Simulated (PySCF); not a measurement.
**C2H7InS2 (SMILES C[CH2][In]([SH])[SH]): levels of theory compared**

Wanted: a comparison of 6 runs (HF/STO-3G, HF/3-21G, HF/def2-SVPD, BP86/def2-SVP, PBE0/def2-SVP, CCSD/def2-SVP) of C2H7InS2. The job is set up through a Python script.

The results are computed with PySCF 2.14.0.

2 further runs of the same task are left out: 2 set aside as unsound or not needed.

## (1) Starting point

C2H7InS2 has 12 atoms, charge 0, and is taken as a singlet. As SMILES, `C[CH2][In]([SH])[SH]`. Geometry: a GFN2-xTB relaxation, a rough one for these elements and not checked as a minimum. This is one conformer, not always the lowest.

Bond lengths: C1–C2 1.515 Å, C2–In3 2.279 Å, In3–S4 2.450 Å, In3–S5 2.444 Å, C1–H6 1.092 Å, C1–H7 1.092 Å, C1–H8 1.092 Å, C2–H9 1.091 Å, C2–H10 1.090 Å, S4–H11 1.325 Å, S5–H12 1.327 Å. Some angles: C1–C2–In3 112.8°, C2–In3–S4 122.4°, C2–In3–S5 125.5°, S4–In3–S5 112.0°, C1–C2–H9 111.8°, C1–C2–H10 111.9°, In3–C2–H9 105.8°, In3–C2–H10 105.2°, C2–C1–H6 111.1°, C2–C1–H7 110.0°.

## (2) Energy and forces at HF/STO-3G (run 1)

calc.py reads:

```python
# C[CH2][In]([SH])[SH]
from pyscf import gto, scf

mol = gto.Mole()
mol.atom = [
    ('C', (0.401980, -1.007500, 1.545300)),
    ('C', (0.810110, 0.313580, 0.925210)),
    ('In', (-0.292510, 0.756250, -1.019490)),
    ('S', (-1.512800, -0.968550, -2.260480)),
    ('S', (-0.425650, 2.938180, -2.112300)),
    ('H', (-0.665230, -1.021030, 1.776270)),
    ('H', (0.950610, -1.169760, 2.475560)),
    ('H', (0.623710, -1.841700, 0.876470)),
    ('H', (1.871540, 0.332490, 0.674870)),
    ('H', (0.585750, 1.156540, 1.579030)),
    ('H', (-1.236340, -1.887560, -1.347370)),
    ('H', (-1.111170, 2.399060, -3.113070)),
]
mol.charge = 0
mol.verbose = 3
mol.max_memory = 1860
mol.basis = 'sto-3g'
mol.build()

mf = scf.RHF(mol)
mf.conv_tol = 1e-10
mf.kernel()
if not mf.converged:
    mf = mf.newton().run(mf.mo_coeff, mf.mo_occ)

e_tot = mf.e_tot
print('Final energy', e_tot)
grad = mf.nuc_grad_method().kernel()
mf.analyze()
```

Started as:

```
$ OMP_NUM_THREADS=1 python calc.py
```

Log:

```text
converged SCF energy = -6548.1984564406
Final energy -6548.198456440596
--------------- RHF gradients ---------------
         x                y                z
0 C    -0.0013162499     0.0125138829    -0.0127212070
1 C     0.0223352198    -0.0326826733     0.0597596012
2 In     0.0024027491    -0.0016537933     0.0052122145
3 S    -0.0208361736    -0.0289710761    -0.0215243662
4 S    -0.0028135568     0.0372633203    -0.0186368324
5 H    -0.0052254824     0.0025495018     0.0002176131
6 H     0.0039072192     0.0041926239     0.0012821704
7 H     0.0023774076    -0.0023670870    -0.0045671314
8 H     0.0034216615     0.0009408465    -0.0090420272
9 H    -0.0067021506     0.0073840440    -0.0032593140
10 H     0.0012605841     0.0053833800    -0.0000567230
11 H     0.0011887720    -0.0045529698     0.0033360022
----------------------------------------------
**** MO energy ****
MO #1   energy= -986.859520713424  occ= 2
MO #2   energy= -145.996541226103  occ= 2
MO #3   energy= -138.008158297666  occ= 2
MO #4   energy= -138.006927329757  occ= 2
MO #5   energy= -138.006678429863  occ= 2
MO #6   energy= -90.6710446614467  occ= 2
MO #7   energy= -90.6693039054641  occ= 2
MO #8   energy= -27.6881273319017  occ= 2
MO #9   energy= -24.7073382614182  occ= 2
MO #10  energy= -24.7035934827228  occ= 2
MO #11  energy= -24.7027642698761  occ= 2
MO #12  energy= -16.5731558474214  occ= 2
MO #13  energy= -16.5728366427422  occ= 2
MO #14  energy= -16.5721052971363  occ= 2
MO #15  energy= -16.5683614757558  occ= 2
MO #16  energy= -16.5682934516723  occ= 2
MO #17  energy= -11.0325485884329  occ= 2
MO #18  energy= -10.9838239789802  occ= 2
MO #19  energy= -8.58364700182186  occ= 2
MO #20  energy= -8.58229289241361  occ= 2
MO #21  energy= -6.21532895435423  occ= 2
MO #22  energy= -6.21412259105801  occ= 2
MO #23  energy= -6.21347803994629  occ= 2
MO #24  energy= -6.21214224361889  occ= 2
MO #25  energy= -6.21097731101367  occ= 2
MO #26  energy= -6.20964672840636  occ= 2
MO #27  energy= -4.24192976347666  occ= 2
MO #28  energy= -3.06228276433821  occ= 2
MO #29  energy= -3.05462614358595  occ= 2
MO #30  energy= -3.05055849423754  occ= 2
MO #31  energy= -0.965260531631468 occ= 2
MO #32  energy= -0.84822395206471  occ= 2
MO #33  energy= -0.840078962493734 occ= 2
MO #34  energy= -0.780418613815022 occ= 2
MO #35  energy= -0.572317549826263 occ= 2
MO #36  energy= -0.556543296637761 occ= 2
MO #37  energy= -0.555017044610922 occ= 2
MO #38  energy= -0.552871567278439 occ= 2
MO #39  energy= -0.54992061933353  occ= 2
MO #40  energy= -0.547499002700765 occ= 2
MO #41  energy= -0.529549673037    occ= 2
MO #42  energy= -0.46553388851259  occ= 2
MO #43  energy= -0.451854590485538 occ= 2
MO #44  energy= -0.43434167421129  occ= 2
MO #45  energy= -0.424242608039368 occ= 2
MO #46  energy= -0.358825135763009 occ= 2
MO #47  energy= -0.273275431385415 occ= 2
MO #48  energy= -0.262361851198548 occ= 2
MO #49  energy= -0.260155965948491 occ= 2
MO #50  energy= -0.238937770502224 occ= 2
MO #51  energy= 0.214511443434967  occ= 0
MO #52  energy= 0.281599790046704  occ= 0
MO #53  energy= 0.417177423482463  occ= 0
MO #54  energy= 0.477684351015286  occ= 0
MO #55  energy= 0.530493948965543  occ= 0
MO #56  energy= 0.549764122961148  occ= 0
MO #57  energy= 0.655875796761384  occ= 0
MO #58  energy= 0.692643833610169  occ= 0
MO #59  energy= 0.730080676719705  occ= 0
MO #60  energy= 0.759443002989034  occ= 0
MO #61  energy= 0.788434876279131  occ= 0
MO #62  energy= 0.810097418483442  occ= 0
 ** Mulliken atomic charges  **
charge of    0C =     -0.09636
charge of    1C =     -0.16961
charge of    2In =      0.42739
charge of    3S =     -0.06933
charge of    4S =     -0.06319
charge of    5H =      0.02205
charge of    6H =      0.02507
charge of    7H =      0.02327
charge of    8H =      0.01324
charge of    9H =      0.01385
charge of   10H =     -0.06462
charge of   11H =     -0.06176
Dipole moment(X, Y, Z, Debye):  0.53071, -0.59701,  0.98075
```

Run time: 8.1 s. Hardware: 1 thread of Arm Neoverse V1, shared host; peak memory 0.13 GiB.

## (3) Energy and forces at HF/3-21G (run 2)

calc.py reads:

```python
from pyscf import gto, scf

mol = gto.M(
    atom='''
C    0.401980  -1.007500   1.545300
C    0.810110   0.313580   0.925210
In  -0.292510   0.756250  -1.019490
S   -1.512800  -0.968550  -2.260480
S   -0.425650   2.938180  -2.112300
H   -0.665230  -1.021030   1.776270
H    0.950610  -1.169760   2.475560
H    0.623710  -1.841700   0.876470
H    1.871540   0.332490   0.674870
H    0.585750   1.156540   1.579030
H   -1.236340  -1.887560  -1.347370
H   -1.111170   2.399060  -3.113070
''',
    charge=0,
    verbose=4,
    max_memory=1860,
    basis='3-21g',
    spin=0,
)

myscf = scf.RHF(mol)
myscf.conv_tol = 1e-10
myscf.kernel()
if not myscf.converged:
    myscf = myscf.newton().run(myscf.mo_coeff, myscf.mo_occ)

e_final = myscf.e_tot
print('Final energy', e_final)
grad = myscf.nuc_grad_method().kernel()
dip = myscf.dip_moment()
pop, q = myscf.mulliken_pop()
```

Started as:

```
$ OMP_NUM_THREADS=1 python calc.py
```

Log:

```text
PySCF version 2.14.0

[... 68 lines left out ...]
converged SCF energy = -6585.31047495155
Final energy -6585.310474951551
[... 11 lines left out ...]
Dipole moment(X, Y, Z, Debye):  1.59748, -1.78424,  3.25339
[... 63 lines left out ...]
pop of  4 S 1s            1.99861
pop of  4 S 2s            1.96254
pop of  4 S 3s            0.97112
pop of  4 S 4s            1.02891
pop of  4 S 2px           1.96508
pop of  4 S 2py           1.96231
pop of  4 S 2pz           1.96096
pop of  4 S 3px           0.85925
pop of  4 S 3py           0.78842
pop of  4 S 3pz           0.75291
pop of  4 S 4px           0.86997
pop of  4 S 4py           0.82014
pop of  4 S 4pz           0.59580
pop of  5 H 1s            0.47106
pop of  5 H 2s            0.32748
pop of  6 H 1s            0.46740
pop of  6 H 2s            0.31352
pop of  7 H 1s            0.47095
pop of  7 H 2s            0.32765
pop of  8 H 1s            0.46360
pop of  8 H 2s            0.30858
pop of  9 H 1s            0.46389
pop of  9 H 2s            0.30568
pop of  10 H 1s           0.44222
pop of  10 H 2s           0.50041
pop of  11 H 1s           0.43972
pop of  11 H 2s           0.49437
 ** Mulliken atomic charges  **
charge of    0C =     -0.59483
charge of    1C =     -0.74812
charge of    2In =      1.21340
charge of    3S =     -0.53789
charge of    4S =     -0.53604
charge of    5H =      0.20146
charge of    6H =      0.21909
charge of    7H =      0.20140
charge of    8H =      0.22782
charge of    9H =      0.23043
charge of   10H =      0.05736
charge of   11H =      0.06592
```

It took 8.4 s on 1 thread of Arm Neoverse V1, shared host; peak memory 0.18 GiB.

Run 3 isn't shown in full; the table further down has it.

## (4) Energy and forces at BP86/def2-SVP (core potential) (run 4)

start.xyz reads:

```xyz
12
C2H7InS2
C      0.401980    -1.007500     1.545300
C      0.810110     0.313580     0.925210
In    -0.292510     0.756250    -1.019490
S     -1.512800    -0.968550    -2.260480
S     -0.425650     2.938180    -2.112300
H     -0.665230    -1.021030     1.776270
H      0.950610    -1.169760     2.475560
H      0.623710    -1.841700     0.876470
H      1.871540     0.332490     0.674870
H      0.585750     1.156540     1.579030
H     -1.236340    -1.887560    -1.347370
H     -1.111170     2.399060    -3.113070
```

calc.py reads:

```python
import pyscf.grad
from pyscf import gto, dft

molecule = gto.M(
    atom='start.xyz',
    verbose=4,
    max_memory=1860,
    spin=0,
    basis='def2-svp',
    ecp={'In': 'def2-svp'},
)

mf = dft.RKS(molecule, xc='bp86')
mf.conv_tol = 1e-10
mf.grids.level = 5
mf.kernel()
if not mf.converged:
    mf = mf.newton().run(mf.mo_coeff, mf.mo_occ)

energy = mf.e_tot
print('Final energy', energy)
grad = mf.Gradients().kernel()
dip = mf.dip_moment()
pop, q = mf.mulliken_pop()
```

Started as:

```
$ OMP_NUM_THREADS=1 python calc.py
```

Log:

```text
PySCF version 2.14.0

[... 93 lines left out ...]
converged SCF energy = -1066.88971413243
Final energy -1066.889714132432
[... 12 lines left out ...]
Dipole moment(X, Y, Z, Debye):  1.00647, -1.27514,  2.16788
[... 99 lines left out ...]
pop of  6 H 2py           0.00502
pop of  6 H 2pz           0.01087
pop of  7 H 1s            0.74326
pop of  7 H 2s            0.19526
pop of  7 H 2px           0.00571
pop of  7 H 2py           0.00916
pop of  7 H 2pz           0.00794
pop of  8 H 1s            0.73725
pop of  8 H 2s            0.17660
pop of  8 H 2px           0.01223
pop of  8 H 2py           0.00467
pop of  8 H 2pz           0.00690
pop of  9 H 1s            0.73778
pop of  9 H 2s            0.17631
pop of  9 H 2px           0.00611
pop of  9 H 2py           0.00937
pop of  9 H 2pz           0.00829
pop of  10 H 1s           0.72300
pop of  10 H 2s           0.16579
pop of  10 H 2px          0.00915
pop of  10 H 2py          0.01212
pop of  10 H 2pz          0.01242
pop of  11 H 1s           0.71941
pop of  11 H 2s           0.15786
pop of  11 H 2px          0.01116
pop of  11 H 2py          0.00913
pop of  11 H 2pz          0.01323
 ** Mulliken atomic charges  **
charge of    0C =     -0.04765
charge of    1C =     -0.24949
charge of    2In =      0.36283
charge of    3S =     -0.24172
charge of    4S =     -0.23376
charge of    5H =      0.04201
charge of    6H =      0.03788
charge of    7H =      0.03868
charge of    8H =      0.06236
charge of    9H =      0.06213
charge of   10H =      0.07752
charge of   11H =      0.08921
```

Run time: 98 s. Hardware: 1 thread of Arm Neoverse V1, shared host; peak memory 1.3 GiB.

Run 5 isn't shown in full; the table further down has it.

## (5) The energy at CCSD/def2-SVP (core potential) (run 6)

calc.py reads:

```python
from pyscf import gto, scf, cc

mol = gto.Mole()
mol.atom = '''
C      0.759632    -1.903899     2.920194
C      1.530886     0.592580     1.748394
In    -0.552764     1.429105    -1.926557
S     -2.858778    -1.830294    -4.271688
S     -0.804362     5.552356    -3.991668
H     -1.257103    -1.929467     3.356664
H      1.796393    -2.210526     4.678130
H      1.178641    -3.480309     1.656288
H      3.536698     0.628315     1.275319
H      1.106907     2.185544     2.983934
H     -2.336344    -3.566971    -2.546160
H     -2.099807     4.533566    -5.882850
'''
mol.basis = 'def2-svp'
mol.spin = 0
mol.unit = 'bohr'
mol.ecp = {'In': 'def2-svp'}
mol.max_memory = 1860
mol.verbose = 4
mol.build()

calc0 = scf.RHF(mol)
calc0.conv_tol = 1e-10
calc0.kernel()
if not calc0.converged:
    calc0 = calc0.newton().run(calc0.mo_coeff, calc0.mo_occ)

mycc = cc.CCSD(calc0, frozen=16)
mycc.kernel()
etot = mycc.e_tot
print('E(%s) = %.9f' % ('CCSD', etot))
dip = calc0.dip_moment()
pop, q = calc0.mulliken_pop()
```

Started as:

```
$ OMP_NUM_THREADS=1 python calc.py
```

Log:

```text
PySCF version 2.14.0

[... 70 lines left out ...]
converged SCF energy = -1063.83617118587
[... 12 lines left out ...]
Init t2, MP2 energy = -1064.47410619817  E_corr(MP2) -0.637935012305923
[... 11 lines left out ...]
CCSD converged
[... 2 lines left out ...]
Dipole moment(X, Y, Z, Debye):  1.17333, -1.31084,  2.39764
[... 99 lines left out ...]
pop of  6 H 2py           0.00383
pop of  6 H 2pz           0.01409
pop of  7 H 1s            0.76081
pop of  7 H 2s            0.18153
pop of  7 H 2px           0.00466
pop of  7 H 2py           0.01167
pop of  7 H 2pz           0.00889
pop of  8 H 1s            0.74766
pop of  8 H 2s            0.15818
pop of  8 H 2px           0.01700
pop of  8 H 2py           0.00317
pop of  8 H 2pz           0.00600
pop of  9 H 1s            0.74812
pop of  9 H 2s            0.15753
pop of  9 H 2px           0.00499
pop of  9 H 2py           0.01171
pop of  9 H 2pz           0.00944
pop of  10 H 1s           0.72027
pop of  10 H 2s           0.17797
pop of  10 H 2px          0.00801
pop of  10 H 2py          0.01359
pop of  10 H 2pz          0.01351
pop of  11 H 1s           0.71599
pop of  11 H 2s           0.17256
pop of  11 H 2px          0.01134
pop of  11 H 2py          0.00859
pop of  11 H 2pz          0.01514
 ** Mulliken atomic charges  **
charge of    0C =     -0.02829
charge of    1C =     -0.40109
charge of    2In =      0.76970
charge of    3S =     -0.36590
charge of    4S =     -0.36060
charge of    5H =      0.03406
charge of    6H =      0.04046
charge of    7H =      0.03245
charge of    8H =      0.06798
charge of    9H =      0.06821
charge of   10H =      0.06665
charge of   11H =      0.07638
```

It took 2 min on 1 thread of Arm Neoverse V1, shared host; peak memory 1.3 GiB.

## (6) All runs side by side

| run | level | core potential | integration grid | energy (Eh) | dipole moment (D) of the reference | HOMO energy (eV) | LUMO energy (eV) | wall time |
| --- | --- | --- | --- | --- | --- | --- | --- | --- |
| 1 | HF/STO-3G | – | – | -6548.198456 | 1.26 | -6.50 | 5.84 | 8.1 s |
| 2 | HF/3-21G | – | – | -6585.310475 | 4.04 | -10.10 | 1.17 | 8.4 s |
| 3 | HF/def2-SVPD (core potential) | def2-svp | – | -1063.853467 | 3.14 | -9.93 | 0.80 | 63 s |
| 4 | BP86/def2-SVP (core potential) | def2-svp | 5 | -1066.889714 | 2.71 | -5.85 | -2.12 | 98 s |
| 5 | PBE0/def2-SVP (core potential) | def2-svp | 5 | -1066.316645 | 2.81 | -7.00 | -1.18 | 90 s |
| 6 | CCSD/def2-SVP (core potential) | def2-svp | – | -1064.541375 | 2.97 | -9.78 | 1.53 | 2 min |

## (7) Outcome

| quantity | value |
| --- | --- |
| run 6: total energy | -1064.54137 Eh |
| run 6: dipole moment (Hartree–Fock density) | 2.97 D |
| run 6: HOMO energy (Hartree–Fock orbitals) | -9.78 eV |
| run 6: LUMO energy (Hartree–Fock orbitals) | 1.53 eV |
| run 6: HOMO–LUMO gap (Hartree–Fock orbitals) | 11.31 eV |
| run 6: correlation energy (16 core orbitals frozen) | -705.2 mEh |
| run 6: T1 diagnostic | 0.011 |

**Reading.** Over runs 1, 2, 3, 4, 5 the dipole moment (its size) runs from 1.26 D (HF/STO-3G) to 4.04 D (HF/3-21G). Over runs 1, 2, 3, 4, 5 the HOMO–LUMO gap runs from 3.73 eV (BP86/def2-SVP) to 12.34 eV (HF/STO-3G). The two ends differ in method and basis and core potential. Totals of different functionals can't be ranked against each other. Some runs of one species differ in core potentials or relativity; totals across that change don't compare. In run 1 the basis is minimal, so the values are rough. In runs 1, 2 relativity is left out where basis or elements ask for it. All runs together took 6.5 min, the longest 2 min.
